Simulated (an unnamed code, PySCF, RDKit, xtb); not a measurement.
# Which structure has the formula CHBBrF?, part 2 of 2

Task: start from the formula CHBBrF, draw up candidate structures, narrow them down in stages, and characterise the one that lies lowest at 600 K.

xtb, the unnamed code and PySCF; isolated molecules. Earlier steps stand in the parts before.

## (13) Frequencies after a tight-binding relaxation (GFN2-xTB)

File start.xyz:

```xyz
5
c816a
C      1.655765    -0.570531     2.495576
B      0.359293    -0.758177     2.024612
Br     2.993281    -0.483075     1.128604
F     -0.821878    -0.931577     1.552691
H      2.016998    -0.467214     3.518085
```

On the command line:

```bash
$ xtb start.xyz --gfn 2 --ohess tight
```

What it wrote, cut to the lines that bear on the results:

```text
* xtb version 6.7.1
[...]
          :  # basis functions                  23          :
[...]
          :  # electrons                        22          :
[...]
          :  Hamiltonian                  GFN2-xTB          :
[...]
          :  net charge                          0          :
          :  unpaired electrons                  0          :
[...]
   *** convergence criteria satisfied after 15 iterations ***
[...]
   *** GEOMETRY OPTIMIZATION CONVERGED AFTER 8 ITERATIONS ***
[...]
   *** convergence criteria satisfied after 3 iterations ***
[...]
         ::                     SUMMARY                     ::
         :::::::::::::::::::::::::::::::::::::::::::::::::::::
         :: total energy             -12.670225413518 Eh    ::
         :: gradient norm              0.000629576068 Eh/a0 ::
         :: HOMO-LUMO gap              2.671117779618 eV    ::
         ::.................................................::
         :: SCC energy               -12.761087050264 Eh    ::
         :: -> isotropic ES            0.035659956746 Eh    ::
         :: -> anisotropic ES          0.001059484960 Eh    ::
         :: -> anisotropic XC         -0.004697137893 Eh    ::
         :: -> dispersion             -0.002424317005 Eh    ::
         :: repulsion energy           0.090861636747 Eh    ::
         :: add. restraining           0.000000000000 Eh    ::
         :: total charge               0.000000000000 e     ::
         :::::::::::::::::::::::::::::::::::::::::::::::::::::
[...]
        11        2.0000           -0.3833111             -10.4304 (HOMO)
        12                         -0.2851496              -7.7593 (LUMO)
[...]
     #   Z          covCN         q      C6AA      α(0)
     1   6 C        2.749    -0.129    31.275     9.157
     2   5 B        1.693     0.385    33.410    12.181
     3  35 Br       0.980    -0.157   189.352    22.187
     4   9 F        0.722    -0.178    11.021     3.920
     5   1 H        0.927     0.080     1.984     2.202
[...]
          | TOTAL ENERGY              -12.670225413517 Eh   |
          | TOTAL ENTHALPY            -12.644209552008 Eh   |
          | TOTAL FREE ENERGY         -12.679340831733 Eh   |
          | GRADIENT NORM               0.000629463201 Eh/α |
[...]
```

## (14) Electronic excitations (TD-CAM-B3LYP/def2-SVPD)

An in-house driver calls PySCF's response routines at TD-CAM-B3LYP/def2-SVPD; it has no typed input.

What it wrote:

```text
coarse grid: 25464 points
cycle   1  E = -2737.1296878218  dE = -6.111e-01  |g| = 4.209e-01  |ddm| = 3.143e+00
cycle   2  E = -2737.1357303568  dE = -6.043e-03  |g| = 4.486e-01  |ddm| = 7.993e-01
cycle   3  E = -2737.1707496615  dE = -3.502e-02  |g| = 6.059e-02  |ddm| = 4.039e-01
cycle   4  E = -2737.1713778734  dE = -6.282e-04  |g| = 1.668e-02  |ddm| = 7.263e-02
cycle   5  E = -2737.1714591494  dE = -8.128e-05  |g| = 9.255e-03  |ddm| = 2.925e-02
cycle   6  E = -2737.1714820085  dE = -2.286e-05  |g| = 1.984e-03  |ddm| = 1.334e-02
cycle   7  E = -2737.1714838303  dE = -1.822e-06  |g| = 9.852e-04  |ddm| = 5.549e-03
final grid: 52472 points
cycle   8  E = -2737.1715140001  dE = -5.636e-08  |g| = 1.015e-03  |ddm| = 2.253e-03
cycle   9  E = -2737.1715138875  dE =  1.126e-07  |g| = 1.259e-03  |ddm| = 2.441e-03
cycle  10  E = -2737.1715142608  dE = -3.733e-07  |g| = 9.920e-05  |ddm| = 1.266e-03
cycle  11  E = -2737.1715142634  dE = -2.621e-09  |g| = 3.675e-05  |ddm| = 1.255e-04
cycle  12  E = -2737.1715142640  dE = -5.793e-10  |g| = 1.577e-05  |ddm| = 8.344e-05
converged SCF energy = -2737.1715142640

Static polarisability (au): isotropic 48.868, principal 38.371 43.413 64.820

Singlet excitations
state   eV       nm        f      main configurations
  1   2.8142    440.6   0.00105   H->L 0.95
  2   4.8039    258.1   0.01180   H->L+1 0.87
  3   5.2681    235.3   0.00923   H-1->L 0.95
  4   5.8023    213.7   0.00026   H->L+2 0.50, H-2->L 0.29
  5   6.4234    193.0   0.00224   H-2->L 0.63, H->L+2 0.25
  6   6.7932    182.5   0.14063   H->L+4 0.89
  7   6.9385    178.7   0.00050   H->L+3 0.89
  8   7.0258    176.5   0.03893   H-1->L+1 0.80, H-1->L+2 0.09

Triplet excitations (Tamm-Dancoff, eV): 2.3685 4.4129 4.6975
```

The roots found:

| excited state | energy (eV) | strength |
| --- | --- | --- |
| 1 | 2.814 | 0.0010 |
| 2 | 4.804 | 0.0118 |
| 3 | 5.268 | 0.0092 |
| 4 | 5.802 | 0.0003 |
| 5 | 6.423 | 0.0022 |
| 6 | 6.793 | 0.1406 |
| 7 | 6.939 | 0.0005 |
| 8 | 7.026 | 0.0389 |

## (15) NMR shieldings (GIAO PBE0/pcSseg-1)

An in-house driver calls PySCF's response routines at GIAO PBE0/pcSseg-1; it has no typed input.

What it wrote:

```text
coarse grid: 25464 points
cycle   1  E = -2736.7251597489  dE = -7.629e-01  |g| = 7.945e-01  |ddm| = 2.244e+00
cycle   2  E = -2736.7029723323  dE =  2.219e-02  |g| = 6.582e-01  |ddm| = 5.759e-01
cycle   3  E = -2736.7600238645  dE = -5.705e-02  |g| = 2.101e-01  |ddm| = 4.397e-01
cycle   4  E = -2736.7687647649  dE = -8.741e-03  |g| = 3.766e-02  |ddm| = 1.431e-01
cycle   5  E = -2736.7689895404  dE = -2.248e-04  |g| = 1.633e-02  |ddm| = 3.283e-02
cycle   6  E = -2736.7690447466  dE = -5.521e-05  |g| = 1.798e-03  |ddm| = 1.012e-02
cycle   7  E = -2736.7690453051  dE = -5.585e-07  |g| = 3.906e-04  |ddm| = 1.885e-03
final grid: 52472 points
cycle   8  E = -2736.7690858675  dE = -2.076e-08  |g| = 3.789e-04  |ddm| = 7.508e-04
cycle   9  E = -2736.7690858647  dE =  2.761e-09  |g| = 4.050e-04  |ddm| = 6.785e-04
cycle  10  E = -2736.7690859014  dE = -3.667e-08  |g| = 6.608e-05  |ddm| = 3.502e-04
cycle  11  E = -2736.7690859021  dE = -7.003e-10  |g| = 7.942e-06  |ddm| = 4.068e-05
converged SCF energy = -2736.7690859021

GIAO shielding tensors (ppm)
atom      isotropic    diamagn.    paramagn.     s11        s22        s33       span
  0 C      151.311     257.824    -106.513    127.774    158.404    167.757     39.983
  1 B       37.459     199.209    -161.750     16.051     27.716     68.610     52.559
  2 Br    2562.238    3123.215    -560.976   2380.593   2469.591   2836.531    455.938
  3 F      248.206     466.548    -218.342    149.166    244.385    351.066    201.900
  4 H       27.228      28.017      -0.789     21.801     24.279     35.602     13.801
```

Isotropic shieldings, averaged over atoms that the bond graph makes equivalent (absolute, not shifts; non-relativistic, which misses 10 ppm and more beside bromine and heavier atoms):

| atoms | shielding (ppm) |
| --- | --- |
| C1 | 151.3 |
| B2 | 37.5 |
| Br3 | 2562.2 |
| F4 | 248.2 |
| H5 | 27.23 |

## (16) The cation at the same geometry (PBE0/def2-TZVPD)

File input.yaml:

```yaml
crystal:
  periodic: [false, false, false]
  atoms:
    - {symbol: C, position_ang: [1.655765, -0.570531, 2.495576]}
    - {symbol: B, position_ang: [0.359293, -0.758177, 2.024612]}
    - {symbol: Br, position_ang: [2.993281, -0.483075, 1.128604]}
    - {symbol: F, position_ang: [-0.821878, -0.931577, 1.552691]}
    - {symbol: H, position_ang: [2.016998, -0.467214, 3.518085]}
basis:
  gaussian:
    orbitals: def2-TZVPD
total_charge: 1
hamiltonian:
  xc: pbe0
magnetization:
  spin_polarized: true
  initial_magnetization: 1
```

On the command line:

```bash
$ dft run input.yaml --threads 1 --pin off --max-ram 2610MiB --events-out events.jsonl --progress --plain --runs-dir runs
```

What it wrote:

```text
Warning: RAYON_NUM_THREADS=1 ignored (pool sized by the plan → 1); use --threads N
[... 2 set-up lines as earlier in the session ...]
  parameter a = 0.25
  parameter kappa = 0.804
  parameter beta = 0.06672455060314922
  exchange = (1 - a)*pbe_x(kappa = kappa, mu = beta*pi^2/3) + a*exact_x
  correlation = pbe_c(beta = beta)
1059 factors; their error is unknown
mean field evaluation 1: about -74458.9694 eV, gradient 5.8e1 eV
mean field evaluation 2: about -74440.5301 eV, gradient 8.4e1 eV
mean field evaluation 4: about -74471.9012 eV, gradient 6.3e0 eV
mean field evaluation 8: about -74472.0821 eV, gradient 1.0e-1 eV
mean field evaluation 16: about -74472.4077 eV, gradient 7.9e-4 eV
mean field -74472.40770999 eV, -2736.8105041313 hartree, gradient 4.5e-5 eV, S^2 0.753838; 0 other end points of the search recorded, 0 dependent functions left out
reference -74472.40774196 eV, -2736.8105053062 hartree; 28, 27 occupied and 152, 153 virtual orbitals, 1059 factors
Total energy: -74472.40774196 eV, -2736.8105053062 hartree
```

It took 23 s on 1 thread of Intel Xeon at 2.50GHz (Skylake/Cascade Lake), shared host; peak memory 0.47 GiB.

Difference from the parent: 8.63 eV.

## (17) The anion at the same geometry (PBE0/def2-TZVPD)

Changes to input.yaml since step 16:

```diff
@@ -1 +1,4 @@
+basis:
+  gaussian:
+    orbitals: def2-TZVPD
 crystal:
@@ -8,8 +11,3 @@
     - {symbol: H, position_ang: [2.016998, -0.467214, 3.518085]}
-basis:
-  gaussian:
-    orbitals: def2-TZVPD
-total_charge: 1
-hamiltonian:
-  xc: pbe0
+total_charge: -1
 magnetization:
@@ -17 +15,5 @@
   initial_magnetization: 1
+hamiltonian:
+  xc: pbe0
+scf:
+  lower_state_search: off
```

On the command line:

```bash
$ dft run input.yaml --threads 1 --pin off --max-ram 2610MiB --events-out events.jsonl --progress --plain --runs-dir runs
```

What it wrote, cut to the lines that bear on the results:

```text
Warning: RAYON_NUM_THREADS=1 ignored (pool sized by the plan → 1); use --threads N
[... 2 set-up lines as earlier in the session ...]
[...]
1059 factors; their error is unknown
[...]
mean field -74481.07535567 eV, -2737.1290342349 hartree, gradient 1.8e-6 eV, S^2 0.754428; 0 other end points of the search recorded, 0 dependent functions left out
reference -74481.07538998 eV, -2737.1290354958 hartree; 29, 28 occupied and 151, 152 virtual orbitals, 1059 factors
Total energy: -74481.07538998 eV, -2737.1290354958 hartree
Checks for a lower state left out: stability, starts, cluster_reference, orbital_swaps, neighbouring_geometries, increment
```

It took 20 s on 1 thread of Intel Xeon at 2.50GHz (Skylake/Cascade Lake), shared host.

Parent less the species with the added electron: 0.04 eV.

## (18) The triplet at the same geometry (PBE0/def2-TZVPD)

File input.yaml:

```yaml
crystal:
  periodic: [false, false, false]
  atoms:
    - {symbol: C, position_ang: [1.655765, -0.570531, 2.495576]}
    - {symbol: B, position_ang: [0.359293, -0.758177, 2.024612]}
    - {symbol: Br, position_ang: [2.993281, -0.483075, 1.128604]}
    - {symbol: F, position_ang: [-0.821878, -0.931577, 1.552691]}
    - {symbol: H, position_ang: [2.016998, -0.467214, 3.518085]}
basis:
  gaussian: {orbitals: def2-TZVPD}
magnetization: {spin_polarized: true, initial_magnetization: 2}
hamiltonian: {xc: pbe0}
```

On the command line:

```bash
$ dft run input.yaml --threads 1 --pin off --max-ram 2610MiB --events-out events.jsonl --progress --plain --runs-dir runs
```

What it wrote, cut to the lines that bear on the results:

```text
Warning: RAYON_NUM_THREADS=1 ignored (pool sized by the plan → 1); use --threads N
[... 7 set-up lines as earlier in the session ...]
1059 factors; their error is unknown
mean field evaluation 1: about -74471.2056 eV, gradient 3.9e1 eV
mean field evaluation 2: about -74460.1129 eV, gradient 5.7e1 eV
mean field evaluation 4: about -74478.3535 eV, gradient 5.0e0 eV
mean field evaluation 8: about -74478.4790 eV, gradient 1.1e-1 eV
mean field evaluation 16: about -74478.8067 eV, gradient 3.0e-3 eV
mean field -74478.80666890 eV, -2737.0456615339 hartree, gradient 5.3e-5 eV, S^2 2.007355; 0 other end points of the search recorded, 0 dependent functions left out
reference -74478.80671904 eV, -2737.0456633762 hartree; 29, 27 occupied and 151, 153 virtual orbitals, 1059 factors
Total energy: -74478.80671904 eV, -2737.0456633762 hartree
```

Wall time 25 s (1 thread of Intel Xeon at 2.50GHz (Skylake/Cascade Lake), shared host); peak memory 0.47 GiB.

It lies 2.23 eV above the singlet.

## (19) Stability of the closed-shell solution (PBE0/def2-SVP)

Changes to start.xyz since step 13:

```diff
@@ -1,3 +1,3 @@
 5
-c816a
+
 C      1.655765    -0.570531     2.495576
```

File input.py:

```python
# F/B=C\Br
from pyscf import gto, dft

molecule = gto.Mole()
molecule.atom = 'start.xyz'
molecule.basis = 'def2-svp'
molecule.max_memory = 1860
molecule.verbose = 3
molecule.charge = 0
molecule.build()

ks = dft.RKS(molecule)
ks.xc = 'pbe0'
ks = ks.density_fit(auxbasis='def2-universal-jkfit')
ks.grids.level = 3
ks.max_cycle = 100
ks.kernel()
if not ks.converged:
    ks = ks.newton().run(ks.mo_coeff, ks.mo_occ)

energy = ks.e_tot
print(f'total energy: {energy:.8f} hartree')
mo_i, mo_e, stable_i, stable_e = ks.stability(internal=True, external=True, return_status=True)
print('stable: internal', stable_i, 'external', stable_e)
```

On the command line:

```bash
$ OMP_NUM_THREADS=1 python input.py
```

What it wrote:

```text
converged SCF energy = -2736.6215616013
total energy: -2736.62156160 hartree
<class 'pyscf.df.df_jk.DFRKS'> wavefunction is stable in the internal stability analysis
<class 'pyscf.df.df_jk.DFRKS'> wavefunction is stable in the real -> complex stability analysis
<class 'pyscf.df.df_jk.DFRKS'> wavefunction is stable in the RHF/RKS -> UHF/UKS stability analysis
stable: internal True external True
```

## (20) Summary of results

What follows sums up all 2 parts.

| quantity | value |
| --- | --- |
| lowest structure found | F/B=C\Br, singlet, Cs |
| next finalist | F/C=B/Br, singlet, 25.4 kcal/mol higher in G |
| share at equilibrium, among the finalists | 100.0 % |
| funnel | 22 starts, 10 minima at GFN2-xTB, 7 screening runs, 3 relaxed, 2 ranked |
| harmonic wavenumbers, lowest and highest (r2SCAN-D4/def2-SVP) | 84 and 3255 cm⁻¹ |
| rotational constants, same geometry | 0.8055, 0.06188, 0.05746 cm⁻¹ |
| dipole moment (PBE0/def2-TZVPD) | 1.71 D |
| HOMO energy (PBE0/def2-TZVPD) | -6.41 eV |
| LUMO energy (PBE0/def2-TZVPD) | -1.81 eV |
| HOMO–LUMO gap (PBE0/def2-TZVPD) | 4.60 eV |
| lowest excitation (TD-CAM-B3LYP/def2-SVPD) | 2.81 eV (f = 0.001) |
| strongest of the states computed, same level | 6.79 eV (f = 0.141) |
| lowest triplet excitation, same level, Tamm-Dancoff | 2.37 eV |
| vertical ionisation energy | 8.63 eV |
| vertical electron affinity | 0.04 eV |
| vertical triplet less singlet | +2.23 eV |

In words: The search ends on `F/B=C\Br`. Among the finalists first place is clear (25.4 kcal/mol); structures outside the list aren't covered. GFN2-xTB, HF/STO-3G, r2SCAN-D4/def2-SVP, r2SCAN-D4/def2-SVP, relaxed, HF/def2-TZVPP and MP2/def2-TZVPP already put its bonding pattern lowest among the structures in one piece. The search is not exhaustive (a finite list of starts, one conformer a finalist), so a lower isomer can't be ruled out.
